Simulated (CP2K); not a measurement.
# GaCNCl2 (SMILES N#[C][Ga]([Cl])[Cl]) at PM3, part 2 of 2

CP2K 2026.2. The steps go on from the part before.

## 3. The doublet cation at the same level

run.inp

```
&global
 project run
 run_type ENERGY
 print_level MEDIUM
&end global
&force_eval
 method QS
 &dft
  charge 1
  multiplicity 2
  spin_polarized T
  &qs
   method PM3
   eps_default 1.0E-10
   &se
    &coulomb
     cutoff [angstrom] 50
     rc_range [angstrom] 0
    &end coulomb
    &exchange
     cutoff [angstrom] 50
     rc_range [angstrom] 0
    &end exchange
   &end se
  &end qs
  # isolated system
  &poisson
   periodic NONE
   poisson_solver ANALYTIC
  &end poisson
  &scf
   scf_guess ATOMIC
   eps_scf 1.0E-07
   max_scf 40
   &ot
    minimizer CG
    preconditioner FULL_SINGLE_INVERSE
   &end ot
   &outer_scf
    eps_scf 1.0E-07
    max_scf 10
   &end outer_scf
  &end scf
  &print
   &moments
    periodic F
    reference COM
    max_moment 1
   &end moments
   &mo_cubes
    nlumo 3
    nhomo -1
    write_cube F
   &end mo_cubes
   &hirshfeld OFF
   &end hirshfeld
  &end print
 &end dft
 &subsys
  # vacuum box
  &cell
   abc 18.6 19.5 19.6
   periodic NONE
  &end cell
  &coord
   N      0.909600    -1.318100     1.914000
   C      0.493500    -0.715000     1.025200
   Ga    -0.199400     0.288700    -0.455700
   Cl    -1.735500    -0.526200    -1.643200
   Cl     0.581700     2.197000    -0.881800
  &end coord
  &topology
   &center_coordinates
   &end center_coordinates
  &end topology
 &end subsys
&end force_eval
```

Command:

```bash
OMP_NUM_THREADS=1 cp2k.psmp -i run.inp > run.out 2>&1
```

What it wrote:

```text
CP2K| version string:                                       CP2K version 2026.2
 CP2K| Input file name                                                   run.inp

 GLOBAL| Basis set file name                                           BASIS_SET
 GLOBAL| Potential file name                                           POTENTIAL
 GLOBAL| Coordinate file name                                      __STD_INPUT__
 GLOBAL| Method name                                                        CP2K
 GLOBAL| Project name                                                        run
 GLOBAL| Run type                                                         ENERGY
 GLOBAL| FFT library                                                       FFTW3
 GLOBAL| Diagonalization library                                       ScaLAPACK
 GLOBAL| Global print level                                               MEDIUM
 GLOBAL| Total number of message passing processes                             1
 GLOBAL| Number of threads for this process                                    1
 GLOBAL| CPU model name                                                  UNKNOWN

 CELL| Volume [angstrom^3]:                                          7108.920000
 CELL| Vector a [angstrom]:      18.600     0.000     0.000   |a| =    18.600000
 CELL| Vector b [angstrom]:       0.000    19.500     0.000   |b| =    19.500000
 CELL| Vector c [angstrom]:       0.000     0.000    19.600   |c| =    19.600000
 CELL| Angle (b,c), alpha [degree]:                                    90.000000
 CELL| Angle (a,c), beta  [degree]:                                    90.000000
 CELL| Angle (a,b), gamma [degree]:                                    90.000000
 CELL| Numerically orthorhombic:                                             YES
 CELL| Periodicity                                                          NONE

 GENERATE|  Preliminary Number of Bonds generated:                             0
 GENERATE|  Achieved consistency in connectivity generation.

                                   2008 - 2015

 SEMIEMPIRICAL|                             Coulomb Integral cutoff/taper values
 SEMIEMPIRICAL| Cutoff [a.u.]                                             94.486
 SEMIEMPIRICAL| Taper  [a.u.]                                             94.486
 SEMIEMPIRICAL| Range  [a.u.]                                              0.000

 SEMIEMPIRICAL|                            Exchange Integral cutoff/taper values
 SEMIEMPIRICAL| Cutoff [a.u.]                                             94.486
 SEMIEMPIRICAL| Taper  [a.u.]                                             94.486
 SEMIEMPIRICAL| Range  [a.u.]                                              0.000

 ATOMIC KIND INFORMATION

  1. Atomic kind: N                                     Number of atoms:       1

     Orbital Basis Set                                           Nitrogen_STO-6G

       Number of orbital shell sets:                                           2
       Number of orbital shells:                                               2
       Number of primitive Cartesian functions:                               12
       Number of Cartesian basis functions:                                    4
       Number of spherical basis functions:                                    4
       Norm type:                                                              2

     AE Potential information for                                       Nitrogen
       Gaussian exponent of the core charge distribution:               3.555556
       Electronic configuration (s p d ...):                       2   3   0   0

  2. Atomic kind: C                                     Number of atoms:       1

     Orbital Basis Set                                             Carbon_STO-6G

       Number of orbital shell sets:                                           2
       Number of orbital shells:                                               2
       Number of primitive Cartesian functions:                               12
       Number of Cartesian basis functions:                                    4
       Number of spherical basis functions:                                    4
       Norm type:                                                              2

     AE Potential information for                                         Carbon
       Gaussian exponent of the core charge distribution:               3.373250
       Electronic configuration (s p d ...):                       2   2   0   0

  3. Atomic kind: Ga                                    Number of atoms:       1

     Orbital Basis Set                                            Gallium_STO-6G

       Number of orbital shell sets:                                           2
       Number of orbital shells:                                               2
       Number of primitive Cartesian functions:                               12
       Number of Cartesian basis functions:                                    4
       Number of spherical basis functions:                                    4
       Norm type:                                                              2

     AE Potential information for                                        Gallium
       Gaussian exponent of the core charge distribution:               1.259763
       Electronic configuration (s p d ...):                       2   1   0   0

  4. Atomic kind: Cl                                    Number of atoms:       2

     Orbital Basis Set                                           Chlorine_STO-6G

[... 97 lines left out ...]
  Step     Update method      Time    Convergence         Total energy    Change
[... 14 lines left out ...]
  Total energy [eV]:                                         -963.03738994539151

  Atomic reference energy [eV]:                               974.22251083430831
  Heat of formation [kcal/mol]:                               257.93503570058135

  outer SCF iter =    1 RMS gradient =   0.21E-02 energy =        -35.3909744180

  ----------------------------------- OT ---------------------------------------
  Minimizer      : CG                  : conjugate gradient
  Preconditioner : FULL_SINGLE_INVERSE : inversion of
                                         H + eS - 2*(Sc)(c^T*H*c+const)(Sc)^T
  Precond_solver : DEFAULT
  Line search    : 2PNT                : 2 energies, one gradient
  stepsize       :    0.08000000                  energy_gap     :    0.08000000
  eps_taylor     :   0.10000E-15                  max_taylor     :             4
  ----------------------------------- OT ---------------------------------------

  Step     Update method      Time    Convergence         Total energy    Change
  ------------------------------------------------------------------------------
     1 OT CG       0.80E-01    0.0     0.00363723       -35.3912890545 -3.15E-04
     - OT LS       0.32E+00    0.0                      -35.3917601448
     2 OT CG       0.32E+00    0.0     0.00354655       -35.3924759754 -1.19E-03
[... 75 lines of this table left out ...]
    40 OT CG       0.32E+00    0.0     0.00000825       -35.4025489200 -8.76E-09

  Leaving inner SCF loop after reaching    40 steps.

  Core-core repulsion energy [eV]:                           1193.26020585592755
  Core Hamiltonian energy [eV]:                             -1431.27287543985335
  Two-electron integral energy [eV]:                        -1450.67935715885483
  Electronic energy [eV]:                                   -2156.61255401928065

  Total energy [eV]:                                         -963.35234816335321

  Atomic reference energy [eV]:                               974.22251083430831
  Heat of formation [kcal/mol]:                               250.67192607477344

  outer SCF iter =    2 RMS gradient =   0.83E-05 energy =        -35.4025489200

  ----------------------------------- OT ---------------------------------------
  Minimizer      : CG                  : conjugate gradient
  Preconditioner : FULL_SINGLE_INVERSE : inversion of
                                         H + eS - 2*(Sc)(c^T*H*c+const)(Sc)^T
  Precond_solver : DEFAULT
  Line search    : 2PNT                : 2 energies, one gradient
  stepsize       :    0.08000000                  energy_gap     :    0.08000000
  eps_taylor     :   0.10000E-15                  max_taylor     :             4
  ----------------------------------- OT ---------------------------------------

  Step     Update method      Time    Convergence         Total energy    Change
  ------------------------------------------------------------------------------
     1 OT CG       0.80E-01    0.0     0.00000640       -35.4025489261 -6.09E-09
     - OT LS       0.32E+00    0.0                      -35.4025489276
     2 OT CG       0.32E+00    0.0     0.00000777       -35.4025489286 -2.48E-09
[... 63 lines of this table left out ...]
    34 OT CG       0.22E+00    0.0     0.00000007       -35.4025489429 -6.25E-13

  *** SCF run converged in    34 steps ***

  Core-core repulsion energy [eV]:                           1193.26020585592755
  Core Hamiltonian energy [eV]:                             -1431.27530474216951
  Two-electron integral energy [eV]:                        -1450.67449980075094
  Electronic energy [eV]:                                   -2156.61255464254464

  Total energy [eV]:                                         -963.35234878661754

  Atomic reference energy [eV]:                               974.22251083430831
  Heat of formation [kcal/mol]:                               250.67191170195520

  outer SCF iter =    3 RMS gradient =   0.69E-07 energy =        -35.4025489429
  outer SCF loop converged in   3 iterations or  225 steps

 POPULATION ANALYSIS

 # Atom  Element  Kind  Atomic population (alpha,beta)   Net charge  Spin moment
      1     N        1           2.439041     2.391599     0.169361     0.047442
      2     C        2           2.178180     2.347455    -0.525635    -0.169276
      3     Ga       3           0.972414     1.161351     0.866235    -0.188937
      4     Cl       4           3.705220     3.049762     0.245018     0.655458
      5     Cl       4           3.705146     3.049833     0.245021     0.655313
 # Total charge and spin        13.000000    12.000000     1.000000

 SE_DIPOLE| Dipole type                                             non-periodic
 SE_DIPOLE| Moment [a.u.]           0.60190143      -0.87185978       1.28629827
 SE_DIPOLE| Moment [Debye]          1.52988070      -2.21604631       3.26944377
 SE_DIPOLE| Derivative [a.u.]       0.00000000       0.00000000       0.00000000

 *** WARNING in qs_scf_post_se.F:140 :: Printing of MO cube files not ***
 *** implemented for Semi-Empirical method.                           ***

 ENERGY| Total FORCE_EVAL ( QS ) energy [hartree]            -35.402548942931027

 MEMORY| Estimated peak process memory [MiB]                                 134

 -------------------------------------------------------------------------------
 ----                             MULTIGRID INFO                            ----
 -------------------------------------------------------------------------------
 total grid count     :          2352              cutoff [a.u.]            1.00

 -------------------------------------------------------------------------------
 -                                                                             -
 -                                T I M I N G                                  -
 -                                                                             -
 -------------------------------------------------------------------------------
 SUBROUTINE                       CALLS  ASD         SELF TIME        TOTAL TIME
                                MAXIMUM       AVERAGE  MAXIMUM  AVERAGE  MAXIMUM
 CP2K                                 1  1.0    0.003    0.003    2.121    2.121
 qs_energies                          1  2.0    0.000    0.000    2.113    2.113
 scf_env_do_scf                       1  3.0    0.000    0.000    2.109    2.109
 scf_env_do_scf_inner_loop          225  4.0    0.016    0.016    2.080    2.080
 qs_scf_new_mos                     225  5.0    0.001    0.001    1.877    1.877
 qs_scf_loop_do_ot                  225  6.0    0.001    0.001    1.875    1.875
 ot_scf_mini                        225  7.0    0.003    0.003    1.738    1.738
 dbcsr_multiply_generic            5663  9.9    0.102    0.102    1.618    1.618
 ot_mini                            225  8.0    0.001    0.001    0.903    0.903
 qs_ot_get_derivative               228  9.0    0.001    0.001    0.803    0.803
 make_m2s                         11326 10.9    0.047    0.047    0.655    0.655
 qs_ot_get_p                        456  8.0    0.001    0.001    0.566    0.566
 multiply_cannon                   5663 10.9    0.287    0.287    0.467    0.467
 qs_ot_get_derivative_diag          129 10.0    0.002    0.002    0.382    0.382
 make_images                      11326 11.9    0.127    0.127    0.348    0.348
 -------------------------------------------------------------------------------

 -------------------------------------------------------------------------------
```

Run time: 2.4 s. Hardware: 1 thread of Arm Neoverse V1, shared host.

## 4. Outcome

This closing draws on all 2 parts.

At PM3:

```
                                          quantity           value
                     singlet GaCNCl2: total energy    -35.80885 Eh
                    singlet GaCNCl2: dipole moment          1.10 D
                      singlet GaCNCl2: HOMO energy       -11.48 eV
                      singlet GaCNCl2: LUMO energy        -3.90 eV
                    singlet GaCNCl2: HOMO–LUMO gap         7.58 eV
                singlet GaCNCl2: heat of formation   -4.3 kcal/mol
                      doublet cation: total energy    -35.40255 Eh
                 doublet cation: heat of formation  250.7 kcal/mol
vertical ionisation energy (to the doublet cation)       11.056 eV
```

The vertical ionisation energy comes to 11.06 eV (1067 kJ/mol).
